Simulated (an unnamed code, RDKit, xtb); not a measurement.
# CH10BNSi2: which of the isomers drawn lies lowest?

A sample of isomers of CH10BNSi2 is drawn. Aim: find which of them has the lowest free energy at 298.15 K, then its properties. The sample is small against all isomers, and the most stable one of this formula need not be in it.

Plan: many cheap relaxations first (GFN2-xTB), then density-functional screening, relaxation at B3LYP/def2-SVP, vibrations (at GFN2-xTB) and a final energy. The numbers are computed, not measured.

## 1. Possible bonding patterns

Isomers were taken from a list of plausible structures; this is a sample, not all of them. That gives 4 candidates.

```csv
label,SMILES,spin
c188,B[Si@@H](C)N[SiH3],singlet
c224,B[SiH2]N[SiH2]C,singlet
c391,BN([SiH3])[SiH2]C,singlet
c979,B[SiH2]N(C)[SiH3],singlet
```

Candidates are built by distance geometry, with a force field where one applies, in up to four conformers (letters a to d).

## 2. Cheap relaxation of all starts

All 15 starts are relaxed the same way. One of them, c188b (taken from a list of positional isomers, embedded by distance geometry and UFF), in full:

The input, start.xyz:

```xyz
15
c188b
C     -0.973494    -0.081255     2.690584
B      0.842974     2.449998     2.447985
N     -0.952007     1.487266     0.127435
Si     0.086266     0.956187     1.498310
Si     0.129657     2.013294    -1.190509
H      0.171270     3.217156     2.899892
H      2.044248     2.533635     2.499235
H      1.171321     0.037484     0.993425
H     -0.332551    -0.425870     3.506481
H     -1.737545     0.542554     3.125220
H     -1.421522    -0.924699     2.139561
H     -1.479715     0.658104    -0.223594
H      0.984305     0.926996    -1.644218
H     -0.677039     2.477824    -2.332687
H      0.930337     3.100884    -0.700150
```

The run is started by

```
$ xtb start.xyz --gfn 2 --opt
```

Standard output, cut to the lines that bear on the results:

```text
* xtb version 6.7.1
[...]
          :  # basis functions                  42          :
[...]
          :  # electrons                        30          :
[...]
          :  Hamiltonian                  GFN2-xTB          :
[...]
          :  net charge                          0          :
          :  unpaired electrons                  0          :
[...]
   *** convergence criteria satisfied after 15 iterations ***
[...]
   *** GEOMETRY OPTIMIZATION CONVERGED AFTER 28 ITERATIONS ***
[...]
   *** convergence criteria satisfied after 3 iterations ***
[...]
         ::                     SUMMARY                     ::
         :::::::::::::::::::::::::::::::::::::::::::::::::::::
         :: total energy             -14.863820032704 Eh    ::
         :: gradient norm              0.000524709508 Eh/a0 ::
         :: HOMO-LUMO gap              2.387772894970 eV    ::
         ::.................................................::
         :: SCC energy               -15.041007088789 Eh    ::
         :: -> isotropic ES            0.051721180485 Eh    ::
         :: -> anisotropic ES          0.007523966668 Eh    ::
         :: -> anisotropic XC          0.002905259896 Eh    ::
         :: -> dispersion             -0.010253961621 Eh    ::
         :: repulsion energy           0.177187056086 Eh    ::
         :: add. restraining           0.000000000000 Eh    ::
         :: total charge               0.000000000000 e     ::
         :::::::::::::::::::::::::::::::::::::::::::::::::::::
[...]
        15        2.0000           -0.3665766              -9.9751 (HOMO)
        16                         -0.2788275              -7.5873 (LUMO)
[...]
     #   Z          covCN         q      C6AA      α(0)
     1   6 C        3.648    -0.210    25.040     7.190
     2   5 B        2.817     0.174    18.635     7.212
     3   7 N        2.499    -0.456    32.037     8.406
     4  14 Si       3.631     0.450    98.954    19.083
     5  14 Si       3.663     0.480    97.897    18.963
     6   1 H        0.939    -0.085     5.059     3.517
     7   1 H        0.939    -0.097     5.444     3.648
     8   1 H        0.910    -0.109     5.907     3.802
     9   1 H        0.925     0.012     2.860     2.645
    10   1 H        0.925     0.027     2.633     2.537
    11   1 H        0.925     0.023     2.681     2.561
    12   1 H        0.862     0.142     1.456     1.890
    13   1 H        0.917    -0.111     5.966     3.820
    14   1 H        0.918    -0.108     5.851     3.783
[...]
     #   Z sym  total        # sym  WBO       # sym  WBO       # sym  WBO
 ---------------------------------------------------------------------------
     1   6 C    3.972 --     9 H    0.997    11 H    0.991    10 H    0.989
                             4 Si   0.891
     2   5 B    3.039 --     7 H    0.997     6 H    0.993     4 Si   0.887
     3   7 N    3.271 --     5 Si   1.111     4 Si   1.005    12 H    0.967
     4  14 Si   3.677 --     3 N    1.005     1 C    0.891     2 B    0.887
                             8 H    0.879
     5  14 Si   3.790 --     3 N    1.111    14 H    0.888    13 H    0.886
                            15 H    0.878
     6   1 H    0.993 --     2 B    0.993
     7   1 H    0.991 --     2 B    0.997
     8   1 H    0.988 --     4 Si   0.879
     9   1 H    0.999 --     1 C    0.997
    10   1 H    0.999 --     1 C    0.989
[...]
molecular dipole:
                 x           y           z       tot (Debye)
 q only:        0.112      -0.040       0.010
   full:       -0.052       0.040       0.089       0.282
molecular quadrupole (traceless):
[...]
          | TOTAL ENERGY              -14.863820032704 Eh   |
          | GRADIENT NORM               0.000524709508 Eh/α |
          | HOMO-LUMO GAP               2.387772894970 eV   |
           -------------------------------------------------
[...]
```

## 3. What the search left

15 of the 15 relaxations converged; 1 ended on a minimum already found. 14 distinct structures remain:

| label | start | SMILES after | spin | energy (kcal/mol) | note |
| --- | --- | --- | --- | --- | --- |
| c391d | drawn | BN([SiH3])[SiH2]C | singlet | 0.0 |  |
| c391a | drawn | BN([SiH3])[SiH2]C | singlet | 0.3 |  |
| c391c | drawn | BN([SiH3])[SiH2]C | singlet | 0.3 |  |
| c979b | drawn | [BH2][SiH2][N]([CH3])[SiH3] ‡ | singlet | 33.8 | H-bridged |
| c224c | drawn | B[SiH2]N[SiH2]C | singlet | 36.6 |  |
| c979a | drawn | B[SiH2]N(C)[SiH3] | singlet | 36.7 |  |
| c979c | drawn | B[SiH2]N(C)[SiH3] | singlet | 36.8 |  |
| c979d | drawn | B[SiH2]N(C)[SiH3] | singlet | 36.9 |  |
| c224d | drawn | [BH2][SiH2][NH][SiH2][CH3] ‡ | singlet | 38.3 | H-bridged |
| c188b | drawn | B[Si@@H](C)N[SiH3] | singlet | 38.6 |  |
| c224a | drawn | B[SiH2]N[SiH2]C | singlet | 38.8 |  |
| c224b | drawn | B[SiH2]N[SiH2]C | singlet | 38.8 |  |
| c188a | drawn | B[Si@@H](C)N[SiH3] | singlet | 39.3 |  |
| c188c | drawn | B[Si@@H](C)N[SiH3] | singlet | 39.7 |  |

‡ marks the bonded skeleton alone, with all bonds drawn single: no Lewis structure was assigned that passes a check against the bond lengths.

## 4. Screening with a density functional

A choice of the minima (the low ones first, few conformers of a pattern, up to a cap) and the lowest that fell apart get a single point at r2SCAN-D4/def2-SVP on the tight-binding geometry, and one at HF/STO-3G for comparison. The lowest singlets are also tried as triplets at the same geometry (label ending in t). Within 40 kcal/mol but not screened, among others: c391c, c979c, c979d, c224a, c224b, c188c. The first, c391d:

The input, input.yaml:

```yaml
basis:
  gaussian:
    orbitals: def2-SVP
crystal:
  periodic: [false, false, false]
  atoms:
    - {symbol: C, position_ang: [-1.967062, -2.523998, 0.143929]}
    - {symbol: B, position_ang: [0.150863, 0.008432, 2.602906]}
    - {symbol: "N", position_ang: [-0.072909, -0.536626, 1.327872]}
    - {symbol: Si, position_ang: [1.267960, -1.099416, 0.339954]}
    - {symbol: Si, position_ang: [-1.697416, -0.720135, 0.665844]}
    - {symbol: H, position_ang: [1.246568, 0.117051, 3.006136]}
    - {symbol: H, position_ang: [-0.758366, 0.350942, 3.258118]}
    - {symbol: H, position_ang: [2.475876, -0.371124, 0.715267]}
    - {symbol: H, position_ang: [0.921395, -0.827147, -1.058173]}
    - {symbol: H, position_ang: [1.432713, -2.542049, 0.554301]}
    - {symbol: H, position_ang: [-1.788164, 0.172864, -0.499491]}
    - {symbol: H, position_ang: [-2.661917, -0.326072, 1.691700]}
    - {symbol: H, position_ang: [-1.296548, -2.806910, -0.662790]}
    - {symbol: H, position_ang: [-2.984181, -2.674536, -0.204956]}
    - {symbol: H, position_ang: [-1.796698, -3.209932, 0.969656]}
hamiltonian:
  xc: {name: r2SCAN}
  dispersion: d4
scf:
  lower_state_search: "off"
output: {orbitals: {seedname: orbitals}}
```

The run is started by

```
$ dft run input.yaml --threads 2 --pin off --max-ram 5220MiB --events-out events.jsonl --progress --plain --runs-dir runs
```

Standard output, cut to the lines that bear on the results:

```text
Warning: RAYON_NUM_THREADS=2 ignored (pool sized by the plan → 2); use --threads N
Functional definition: r2SCAN
  name "r2SCAN"
[...]
1456 factors; their error is unknown
[...]
mean field -19112.27624421 eV, -702.3631972087 hartree, gradient 6.8e-6 eV, S^2 0.000000; 0 other end points of the search recorded, 0 dependent functions left out
reference -19112.27625659 eV, -702.3631976634 hartree; 28, 28 occupied and 100, 100 virtual orbitals, 1456 factors
Total energy: -19112.37059394 eV, -702.3666644973 hartree
Checks for a lower state left out: stability, starts, cluster_reference, orbital_swaps, neighbouring_geometries, increment
```

It took 1.9 s on 2 threads of Intel Xeon Platinum 8375C at 2.90GHz (Ice Lake), shared host; peak memory 0.18 GiB.

Relative energies in kcal/mol, each column from its lowest structure that stays in one piece:

```
 label                         SMILES     spin  GFN2-xTB  HF/STO-3G  r2SCAN-D4/def2-SVP
 c391a              BN([SiH3])[SiH2]C  singlet       0.3        0.0                 0.0
 c391d              BN([SiH3])[SiH2]C  singlet       0.0        0.4                 0.3
 c224d   [BH2][SiH2][NH][SiH2][CH3] ‡  singlet      38.3       59.9                34.6
 c188a             B[Si@@H](C)N[SiH3]  singlet      39.3       51.9                41.1
 c188b             B[Si@@H](C)N[SiH3]  singlet      38.6       53.8                41.9
 c224c                B[SiH2]N[SiH2]C  singlet      36.6       62.6                43.3
 c979b  [BH2][SiH2][N]([CH3])[SiH3] ‡  singlet      33.8       75.3                53.6
 c979a              B[SiH2]N(C)[SiH3]  singlet      36.7       67.0                59.4
c224dt   [BH2][SiH2][NH][SiH2][CH3] ‡  triplet         –          –               124.1
c391at              BN([SiH3])[SiH2]C  triplet         –          –               126.3
```

‡ marks the bonded skeleton alone, with all bonds drawn single: no Lewis structure was assigned that passes a check against the bond lengths.

Measured from c391a, GFN2-xTB misplaces c979a by 23 kcal/mol against r2SCAN-D4/def2-SVP, so minima dropped on its energies alone could hide the lowest isomer.

## 5. Relaxing the best candidates

3 candidates are relaxed at B3LYP/def2-SVP (chosen among the lowest in one piece, one conformer a pattern). The first, c391a:

The input, input.yaml:

```yaml
crystal:
  periodic: [false, false, false]
  atoms:
    - {symbol: C, position_ang: [-1.279645, 0.935775, -0.633292]}
    - {symbol: B, position_ang: [1.882314, -0.715950, 0.003845]}
    - {symbol: "N", position_ang: [1.303938, 0.329909, 0.741808]}
    - {symbol: Si, position_ang: [2.250980, 1.644584, 1.415220]}
    - {symbol: Si, position_ang: [-0.446860, 0.363860, 0.971648]}
    - {symbol: H, position_ang: [1.200386, -1.569419, -0.425811]}
    - {symbol: H, position_ang: [3.041241, -0.737681, -0.174233]}
    - {symbol: H, position_ang: [2.063391, 1.624862, 2.868527]}
    - {symbol: H, position_ang: [3.652763, 1.448900, 1.066078]}
    - {symbol: H, position_ang: [1.744924, 2.899534, 0.848914]}
    - {symbol: H, position_ang: [-0.712739, 1.307225, 2.063513]}
    - {symbol: H, position_ang: [-0.881734, -0.980564, 1.359346]}
    - {symbol: H, position_ang: [-0.995554, 0.299000, -1.466663]}
    - {symbol: H, position_ang: [-2.361269, 0.906247, -0.544781]}
    - {symbol: H, position_ang: [-0.997101, 1.954007, -0.887942]}
basis:
  gaussian: {orbitals: def2-SVP}
relax: {f_tol: 0.006}
hamiltonian: {xc: {name: B3LYP}}
scf: {lower_state_search: off}
```

The run is started by

```
$ dft run input.yaml --threads 2 --pin off --max-ram 5220MiB --events-out events.jsonl --progress --plain --runs-dir runs
```

Standard output, cut to the lines that bear on the results:

```text
Warning: RAYON_NUM_THREADS=2 ignored (pool sized by the plan → 2); use --threads N
[...]
Functional definition: B3LYP
  name "B3LYP"
[...]
1378 factors; integrals over basis functions are off by at most 6.3e-4 eV
[...]
mean field -19117.31153816 eV, -702.5482408481 hartree, gradient 2.8e-6 eV, S^2 0.000000; 0 other end points of the search recorded, 0 dependent functions left out
[...]
reference -19117.31184487 eV, -702.5482521197 hartree; 28, 28 occupied and 100, 100 virtual orbitals, 1378 factors
relax step   1: F+E_penalty+E_count = -19117.31153816 eV  Δ(F+E_penalty+E_count) = +0.000e0 eV  max|allowed force component| = 9.140e-1 eV/Å  Δτ_max = 0.0000 Å  (14 SCF iters, accepted)
[...]
relax step   3: F+E_penalty+E_count = -19117.43069622 eV  Δ(F+E_penalty+E_count) = -8.666e-3 eV  max|allowed force component| = 2.454e-1 eV/Å  Δτ_max = 0.0364 Å  (20 SCF iters, accepted)
[...]
Atom 6 at     3.073721    -0.739933    -0.185806 Å, force    -0.001040     0.000592     0.000524 eV/Å
Atom 7 at     2.245468     1.547950     2.971620 Å, force     0.000719    -0.001067    -0.000846 eV/Å
Atom 8 at     3.714728     1.479959     1.026544 Å, force    -0.000445    -0.001316     0.001523 eV/Å
Atom 9 at     1.797476     2.984511     1.086315 Å, force     0.000307    -0.000265    -0.000027 eV/Å
Atom 10 at    -0.771923     1.412288     1.981064 Å, force     0.000175    -0.000226    -0.000402 eV/Å
Atom 11 at    -0.930739    -0.937420     1.398804 Å, force     0.000351     0.000316    -0.000365 eV/Å
Atom 12 at    -1.099923     0.133306    -1.471640 Å, force    -0.000546     0.000886     0.000747 eV/Å
Atom 13 at    -2.419506     0.892466    -0.541362 Å, force     0.000554    -0.000340     0.000044 eV/Å
Atom 14 at    -0.999960     1.859668    -1.026585 Å, force     0.000034    -0.000794     0.000572 eV/Å
Dipole moment:    -0.189337     0.185556    -0.018844 e Å
Checks for a lower state left out: stability, starts, cluster_reference, orbital_swaps, neighbouring_geometries, increment
```

It took 34 s on 2 threads of Intel Xeon Platinum 8375C at 2.90GHz (Ice Lake), shared host; peak memory 0.29 GiB.

Energy change by step (eV): 0.0000, -0.1105, -0.1192, -0.1229, -0.1249, -0.1253, -0.1254, -0.1255, -0.1255, -0.1255.

After the run. Bond lengths: B2–N3 1.414 Å, N3–Si4 1.777 Å, C1–Si5 1.878 Å, N3–Si5 1.790 Å, B2–H6 1.213 Å, B2–H7 1.209 Å, Si4–H8 1.492 Å, Si4–H9 1.486 Å, Si4–H10 1.493 Å, Si5–H11 1.494 Å, Si5–H12 1.489 Å, C1–H13 1.102 Å, C1–H14 1.103 Å, C1–H15 1.102 Å. Some angles: B2–N3–Si4 121.6°, B2–N3–Si5 117.8°, Si4–N3–Si5 120.6°, C1–Si5–N3 111.5°, N3–B2–H6 119.4°, N3–B2–H7 121.0°, N3–Si4–H8 110.5°, N3–Si4–H9 109.1°, N3–Si4–H10 109.6°, C1–Si5–H11 110.1°.

## 6. After refinement

```csv
label,spin,r2SCAN-D4/def2-SVP (kcal/mol),"B3LYP/def2-SVP, relaxed (kcal/mol)",time,note
c391a,singlet,0.0,0.0,34 s,
c224d,singlet,34.6,33.1,85 s,rearranged to [CH3][SiH]1[H][BH2][SiH2][NH]1 ‡
c188a,singlet,41.1,39.2,2 min,
```

‡ marks the bonded skeleton alone, with all bonds drawn single: no Lewis structure was assigned that passes a check against the bond lengths.

c391a: Bond lengths: B2–N3 1.414 Å, N3–Si4 1.777 Å, C1–Si5 1.878 Å, N3–Si5 1.790 Å, B2–H6 1.213 Å, B2–H7 1.209 Å, Si4–H8 1.492 Å, Si4–H9 1.486 Å, Si4–H10 1.493 Å, Si5–H11 1.494 Å, Si5–H12 1.489 Å, C1–H13 1.102 Å, C1–H14 1.103 Å, C1–H15 1.102 Å. Some angles: B2–N3–Si4 121.6°, B2–N3–Si5 117.8°, Si4–N3–Si5 120.6°, C1–Si5–N3 111.5°, N3–B2–H6 119.4°, N3–B2–H7 121.0°, N3–Si4–H8 110.5°, N3–Si4–H9 109.1°, N3–Si4–H10 109.6°, C1–Si5–H11 110.1°.

c224d: Bond lengths: B2–Si4 2.031 Å, N3–Si4 1.783 Å, C1–Si5 1.874 Å, N3–Si5 1.716 Å, B2–H6 1.212 Å, B2–H7 1.211 Å, Si4–H8 1.499 Å, Si4–H9 1.499 Å, N3–H10 1.016 Å, Si5–H11 1.583 Å, Si5–H12 1.490 Å, C1–H13 1.102 Å, C1–H14 1.104 Å, C1–H15 1.101 Å. Some angles: B2–Si4–N3 95.4°, Si4–N3–Si5 109.0°, C1–Si5–N3 116.7°, B2–Si4–H8 117.9°, B2–Si4–H9 116.3°, N3–Si4–H8 110.0°, N3–Si4–H9 111.2°, Si4–B2–H6 118.7°, Si4–B2–H7 117.6°, Si4–N3–H10 126.4°.

c188a: Bond lengths: C1–Si4 1.901 Å, B2–Si4 2.020 Å, N3–Si4 1.762 Å, N3–Si5 1.744 Å, B2–H6 1.210 Å, B2–H7 1.208 Å, Si4–H8 1.496 Å, C1–H9 1.103 Å, C1–H10 1.102 Å, C1–H11 1.103 Å, N3–H12 1.019 Å, Si5–H13 1.495 Å, Si5–H14 1.490 Å, Si5–H15 1.498 Å. Some angles: C1–Si4–B2 107.9°, C1–Si4–N3 113.2°, B2–Si4–N3 109.8°, Si4–N3–Si5 130.8°, C1–Si4–H8 107.4°, B2–Si4–H8 112.5°, N3–Si4–H8 106.1°, Si4–C1–H9 110.0°, Si4–C1–H10 111.8°, Si4–C1–H11 111.1°.

## 7. Harmonic analysis of the finalists

The lowest few in one piece go on as finalists. In this search the thermal terms come from GFN2-xTB at its own nearest minimum. The first, c391a:

The input, start.xyz:

```xyz
15
c391a
C     -1.325994     0.865768    -0.680424
B      1.878815    -0.676535    -0.011545
N      1.307338     0.376486     0.739169
Si     2.310051     1.640233     1.484022
Si    -0.472385     0.398183     0.925496
H      1.157867    -1.526640    -0.489496
H      3.073721    -0.739933    -0.185806
H      2.245468     1.547950     2.971620
H      3.714728     1.479959     1.026544
H      1.797476     2.984511     1.086315
H     -0.771923     1.412288     1.981064
H     -0.930739    -0.937420     1.398804
H     -1.099923     0.133306    -1.471640
H     -2.419506     0.892466    -0.541362
H     -0.999960     1.859668    -1.026585
```

The run is started by

```
$ xtb start.xyz --gfn 2 --ohess tight
```

Standard output, cut to the lines that bear on the results:

```text
* xtb version 6.7.1
[...]
          :  # basis functions                  42          :
[...]
          :  # electrons                        30          :
[...]
          :  Hamiltonian                  GFN2-xTB          :
[...]
          :  net charge                          0          :
          :  unpaired electrons                  0          :
[...]
   *** convergence criteria satisfied after 13 iterations ***
[...]
   *** GEOMETRY OPTIMIZATION CONVERGED AFTER 18 ITERATIONS ***
[...]
   *** convergence criteria satisfied after 3 iterations ***
[...]
         ::                     SUMMARY                     ::
         :::::::::::::::::::::::::::::::::::::::::::::::::::::
         :: total energy             -14.924817937630 Eh    ::
         :: gradient norm              0.000103579787 Eh/a0 ::
         :: HOMO-LUMO gap              5.132212083082 eV    ::
         ::.................................................::
         :: SCC energy               -15.101234410053 Eh    ::
         :: -> isotropic ES            0.061798092906 Eh    ::
         :: -> anisotropic ES          0.007270634802 Eh    ::
         :: -> anisotropic XC          0.004162074237 Eh    ::
         :: -> dispersion             -0.011101427205 Eh    ::
         :: repulsion energy           0.176416472423 Eh    ::
         :: add. restraining           0.000000000000 Eh    ::
         :: total charge              -0.000000000000 e     ::
         :::::::::::::::::::::::::::::::::::::::::::::::::::::
[...]
        15        2.0000           -0.3901894             -10.6176 (HOMO)
        16                         -0.2015836              -5.4854 (LUMO)
[...]
molecular dipole:
                 x           y           z       tot (Debye)
 q only:       -0.384       0.547       0.407
   full:       -0.367       0.417       0.063       1.421
molecular quadrupole (traceless):
[...]
          | TOTAL ENERGY              -14.924817937638 Eh   |
          | TOTAL ENTHALPY            -14.810580250828 Eh   |
          | TOTAL FREE ENERGY         -14.854741798653 Eh   |
          | GRADIENT NORM               0.000103737401 Eh/α |
[...]
```

## 8. Thermal terms of the finalists

As xtb prints them, at 298.15 K, with its own treatment of low modes:

```
label                            SMILES     spin  lowest mode (cm⁻¹)  zero-point (kcal/mol)  G − E (kcal/mol)
c391a                 BN([SiH3])[SiH2]C  singlet                  13                   65.2              44.0
c224d  [CH3][SiH]1[H][BH2][SiH2][NH]1 ‡  singlet                  58                   65.9              45.0
c188a                B[Si@@H](C)N[SiH3]  singlet                  34                   65.2              43.0
```

‡ marks the bonded skeleton alone, with all bonds drawn single: no Lewis structure was assigned that passes a check against the bond lengths.

[end of part 1 of 2]
